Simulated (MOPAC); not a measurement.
# SiHSClF (SMILES F[SiH]([S])Cl): MNDOD

What is the vertical ionisation energy of SiHSClF at MNDOD? 

The results are computed with MOPAC 23.2.5.

27 further runs of the same task are left out: 1 that didn't finish, 26 set aside as unsound or not needed.

### Step 1. The molecule

SiHSClF: 5 atoms, total charge 0, spin state doublet. SMILES: `F[SiH]([S])Cl`. Geometry: optimised at MNDOD.

Bond lengths: F1–Si2 1.689 Å, Si2–S3 2.090 Å, Si2–Cl4 2.058 Å, Si2–H5 1.421 Å. Angles: F1–Si2–S3 112.4°, F1–Si2–Cl4 108.0°, S3–Si2–Cl4 106.3°, F1–Si2–H5 107.2°, S3–Si2–H5 113.0°, Cl4–Si2–H5 109.8°.

### Step 2. The harmonic vibrations at MNDOD

Input file calc.mop:

```
FORCE DOUBLET UHF THERMO(298,398,100) MNDOD AUX(PRECISION=6) T=10M THREADS=1
ClFHSSi charge 0

F 0.067566 1 -0.784706 1 1.538253 1
Si 0.136704 1 -0.031372 1 0.027870 1
S -0.578492 1 1.931177 1 0.082692 1
Cl -1.100908 1 -1.060629 1 -1.254417 1
H 1.480316 1 -0.119403 1 -0.424697 1
```

Command:

```bash
mopac calc.mop
```

calc.out:

```text
MOPAC v23.2.5
MNDOD CALCULATION RESULTS
[...]
           Empirical Formula: H F Si S Cl  =     5 atoms
      MOLECULAR POINT GROUP   :   C1
[...]
 DIPOLE           X         Y         Z       TOTAL
 POINT-CHG.     1.174     0.932     0.082     1.502
 HYBRID        -0.475    -0.697     0.178     0.862
 SUM            0.699     0.236     0.260     0.782
          GRADIENT NORM =   0.10116
[...]
          ZERO POINT ENERGY       9.853 KCAL/MOL
[...]
 FREQUENCY           156.19         Si2 -- S 3         +30.3% (157.4%)      0.4%
[...]
 FREQUENCY           203.16         F 1 -- Si2         +43.1% (107.3%)      0.0%
[...]
 FREQUENCY           811.02         Si2 -- H 5         +93.3% ( 98.7%)      0.1%
[...]
 FREQUENCY           886.49         Si2 -- H 5         +95.4% ( 97.7%)      0.2%
[...]
 FREQUENCY           986.55         F 1 -- Si2         +63.4% ( 99.9%)     99.9%
[...]
 FREQUENCY          2360.23         Si2 -- H 5         +99.5% (100.0%)    100.0%
[...]
   TEMP. (K)   PARTITION FUNCTION   H.O.F.    ENTHALPY  HEAT CAPACITY ENTROPY
                                   KCAL/MOL   CAL/MOLE    CAL/K/MOL  CAL/K/MOL
 298.00  VIB.     0.4805D+01                  1333.5142     9.0295     7.5941
         ROT.     0.2002D+06                   888.3052     2.9809    27.2394
         INT.     0.9619D+06                  2221.8194    12.0104    34.8335
         TRA.     0.1202D+28                  1480.5087     4.9681    40.1480
         TOT.                     -112.309    3702.3281    16.9786    74.9815
 298.00  VIB.     0.4805D+01                  1333.5142     9.0295     7.5941
         ROT.     0.2002D+06                   888.3052     2.9809    27.2394
[...]
           FORCE CONSTANT IN CARTESIAN COORDINATES (Millidynes/A)
    ATOM   CHEMICAL       X               Y               Z
   NUMBER   SYMBOL  FORCE CONSTANT  FORCE CONSTANT  FORCE CONSTANT
      1       F        6.706452        0.322585        0.329678
      2      Si        7.519038        4.837591        4.776204
      3       S        0.685386        2.969068        0.189742
      4      Cl        0.536571        0.882835        2.760689
      5       H        0.693526        1.201317        2.127247
[...]
 * JOB ENDED NORMALLY *
[...]
```

It took 2.9 s on 1 thread of AMD EPYC 7R43 (Zen 3), shared host.

### Step 3. The singlet cation: the energy at MNDOD

Input file input.mop:

```
MNDOD CHARGE=1 1SCF DISP AUX(PRECISION=6) T=10M THREADS=1
ClFHSSi, MNDOD

F 0.067566 1 -0.784706 1 1.538253 1
Si 0.136704 1 -0.031372 1 0.027870 1
S -0.578492 1 1.931177 1 0.082692 1
Cl -1.100908 1 -1.060629 1 -1.254417 1
H 1.480316 1 -0.119403 1 -0.424697 1
```

Command:

```bash
mopac input.mop
```

input.out, shortened:

```text
MOPAC v23.2.5
MNDOD CALCULATION RESULTS
[...]
           Empirical Formula: H F Si S Cl  =     5 atoms
      MOLECULAR POINT GROUP   :   C1
[...]
     SCF FIELD WAS ACHIEVED
[...]
                              SUM =        148.86844 KCAL/MOL = FINAL HEAT OF FORMATION
          TOTAL ENERGY            =      -1024.83868 EV
          ELECTRONIC ENERGY       =      -2271.37894 EV
          CORE-CORE REPULSION     =       1246.54025 EV
          COSMO AREA              =        123.04 SQUARE ANGSTROMS
          COSMO VOLUME            =        113.77 CUBIC ANGSTROMS
          IONIZATION POTENTIAL    =         16.856201 EV
          HOMO LUMO ENERGIES (EV) =        -16.856-10.932
          NO. OF FILLED LEVELS    =         12
          MOLECULAR WEIGHT        =        115.6048         POINT GROUP:  C1
[...]
                             CARTESIAN COORDINATES
   1    F        0.067566000    -0.784706000     1.538253000
   2   Si        0.136704000    -0.031372000     0.027870000
   3    S       -0.578492000     1.931177000     0.082692000
   4   Cl       -1.100908000    -1.060629000    -1.254417000
   5    H        1.480316000    -0.119403000    -0.424697000
           Empirical Formula: H F Si S Cl  =     5 atoms
      MOLECULAR POINT GROUP   :   C1
[...]
              NET ATOMIC CHARGES AND DIPOLE CONTRIBUTIONS
  ATOM NO.   TYPE          CHARGE      No. of ELECS.   s-Pop       p-Pop       d-Pop
    1          F          -0.204647        7.2046     1.82800     5.37664
    2         Si           0.413185        3.5868     1.04944     1.99216     0.54521
    3          S           0.764383        5.2356     1.86912     3.33823     0.02827
    4         Cl           0.136616        6.8634     1.95266     4.88533     0.02539
    5          H          -0.109537        1.1095     1.10954
 DIPOLE           X         Y         Z       TOTAL
 POINT-CHG.    -1.303     6.817    -1.244     7.051
 HYBRID         0.623    -1.039     0.372     1.268
 SUM           -0.679     5.778    -0.872     5.882
[...]
 * JOB ENDED NORMALLY *
[...]
```

Run time: 0.08 s. Hardware: 1 thread of AMD EPYC 7R43 (Zen 3), shared host.

### Step 4. Summary of results

At MNDOD:

| quantity | value |
| --- | --- |
| run 2, MNDOD: heat of formation | -112.3 kcal/mol |
| run 2, MNDOD: lowest harmonic wavenumber | 156 cm⁻¹ |
| run 2, MNDOD: highest harmonic wavenumber | 2360 cm⁻¹ |
| run 2, MNDOD: zero-point energy | 41.2 kJ/mol |
| singlet cation: total energy | -37.66213 Eh |
| singlet cation: HOMO energy | -16.86 eV |
| singlet cation: LUMO energy | -10.93 eV |
| singlet cation: HOMO–LUMO gap | 5.92 eV |
| singlet cation: heat of formation | 148.9 kcal/mol |
| vertical ionisation energy (to the singlet cation) | 11.326 eV |

In words: The vertical ionisation energy comes to 11.33 eV (1093 kJ/mol). Only the singlet of the ionised species was computed; a triplet could lie lower. All 9 modes (run 2, MNDOD) are real, so the shape is a minimum at this level.
